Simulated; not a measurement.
**Al3Ag: what a guessed cell relaxes into**

Where does this trial cell of Al3Ag go when cell and atoms are let free?

Computed with an electronic-structure code (DFT PBE, scalar-relativistic, plane waves, PAW, unless a step's input says otherwise).

### 1 The structure to begin with

It takes space group Fd-3m (No. 227, cubic). The conventional cell has a = 8.279 Å, b = 8.279 Å, c = 8.279 Å, α = 90.00°, β = 90.00°, γ = 90.00°. Al (site symmetry -43m) has 4 Al at 1.79 Å as nearest neighbours. Al (site symmetry -3m) has 2 Al at 1.79 Å as nearest neighbours. Ag (site symmetry -43m) has 16 Al at 3.43 to 3.59 Å and 4 Ag at 3.59 Å as nearest neighbours.

As a file:

```cif
data_structure
_symmetry_space_group_name_H-M 'P 1'
_symmetry_Int_Tables_number 1
_cell_length_a 5.8544
_cell_length_b 5.8544
_cell_length_c 5.8544
_cell_angle_alpha 60.000
_cell_angle_beta 60.000
_cell_angle_gamma 60.000
_cell_volume 141.88
loop_
_atom_site_label
_atom_site_type_symbol
_atom_site_fract_x
_atom_site_fract_y
_atom_site_fract_z
_atom_site_occupancy
Al1 Al 0.75000 0.75000 0.75000 1
Al2 Al 0.50000 0.50000 0.50000 1
Al3 Al 0.62500 0.62500 0.62500 1
Al4 Al 0.62500 0.62500 0.12500 1
Al5 Al 0.62500 0.12500 0.62500 1
Al6 Al 0.12500 0.62500 0.62500 1
Ag1 Ag 0.00000 0.00000 0.00000 1
Ag2 Ag 0.25000 0.25000 0.25000 1
```

Recipe of the guess: random cell by space group and Wyckoff sites (Fd-3m, No. 227). Lengths come from tabulated atomic sizes and are only a guess.

### 2 Probe: one point on a coarse mesh

Contents of input.yaml:

```yaml
crystal:
  lattice:
    - [0.0, 4.13967527, 4.13967527]
    - [4.13967527, 0.0, 4.13967527]
    - [4.13967527, 4.13967527, 0.0]
  atoms:
    - { symbol: Al, position: [0.75, 0.75, 0.75] }
    - { symbol: Al, position: [0.5, 0.5, 0.5] }
    - { symbol: Al, position: [0.625, 0.625, 0.625] }
    - { symbol: Al, position: [0.625, 0.625, 0.125] }
    - { symbol: Al, position: [0.625, 0.125, 0.625] }
    - { symbol: Al, position: [0.125, 0.625, 0.625] }
    - { symbol: Ag, position: [0.0, 0.0, 0.0] }
    - { symbol: Ag, position: [0.25, 0.25, 0.25] }
basis:
  ecutwfc: 420
kpoints:
  mp_grid: { grid: [4, 4, 4] }
hamiltonian:
  xc: pbe
scf:
  occupations: { method: gaussian, width: 0.1 }
  lower_state_search: "off"
output:
  forces: true
  stress: true
  eigenvalues: true
```

Run with:

```bash
$ dft run input.yaml --threads 1 --pin off --max-ram 2048MiB --backend cpu --events-out ev --progress --plain --runs-dir out
```

Standard output, shortened:

```text
Warning: RAYON_NUM_THREADS=1 ignored (pool sized by the plan → 1); use --threads N
[...]
Pseudopotentials: kind: paw
Pseudopotential: Al, paw, valence charge 3, recommended cutoff 420 eV (normal), Al.paw
Pseudopotential: Ag, paw, valence charge 19, recommended cutoff 420 eV (normal), Ag.paw
Functional definition: PBE
[...]
Crystal: 8 atoms, lattice volume = 141.882 Å³
Basis set: ecut = 420 eV, 2733 PW (Γ), exchange–correlation on 80×80×80 points (8 copies of the dense FFT grid, shifted against one another)
Bands: 36, of which v1, the nominal top of the filled ones, is band 28 counted from 1 (27 counted from 0)
Symmetry: 48 space group operations
Space group: Fd-3m (ITA 227), of the structure as read, at distance tolerance 5.2e-5 Å
[...]
Entropy (-TS):   -0.025926 eV (-3.241 meV/atom)
Fermi energy:    8.892381 eV
[...]
--- Forces (eV/Å), atoms counted from 1 ---
  atom   1  Al     0.00000000     0.00000000    -0.00000000
  atom   2  Al    -0.00000000     0.00000000     0.00000000
  atom   3  Al     0.00000000     0.00000000    -0.00000000
  atom   4  Al     0.00000000    -0.00000000     0.00000000
  atom   5  Al     0.00000000    -0.00000000     0.00000000
  atom   6  Al     0.00000000    -0.00000000     0.00000000
  atom   7  Ag     0.00000000     0.00000000     0.00000000
  atom   8  Ag    -0.00000000     0.00000000    -0.00000000
[...]
--- Stress (GPa, compression-positive) ---
       77.534333       0.000000       0.000000
        0.000000      77.534333       0.000000
       -0.000000       0.000000      77.534333
  P = ⅓ Tr σ = 77.5343 GPa (775.343 kbar)
--- Band table (eV; the first three rows and the last of 8) ---
[...]
```

Wall time 1.4 s (1 thread of Intel Xeon 6975P-C (Granite Rapids), shared host); peak memory 0.43 GiB.

Read-out: pressure 77.5 GPa, largest force 0.00 eV/Å, gap on this mesh none (metal). A cheap, loose relaxation comes first.

[end of part 1 of 3]
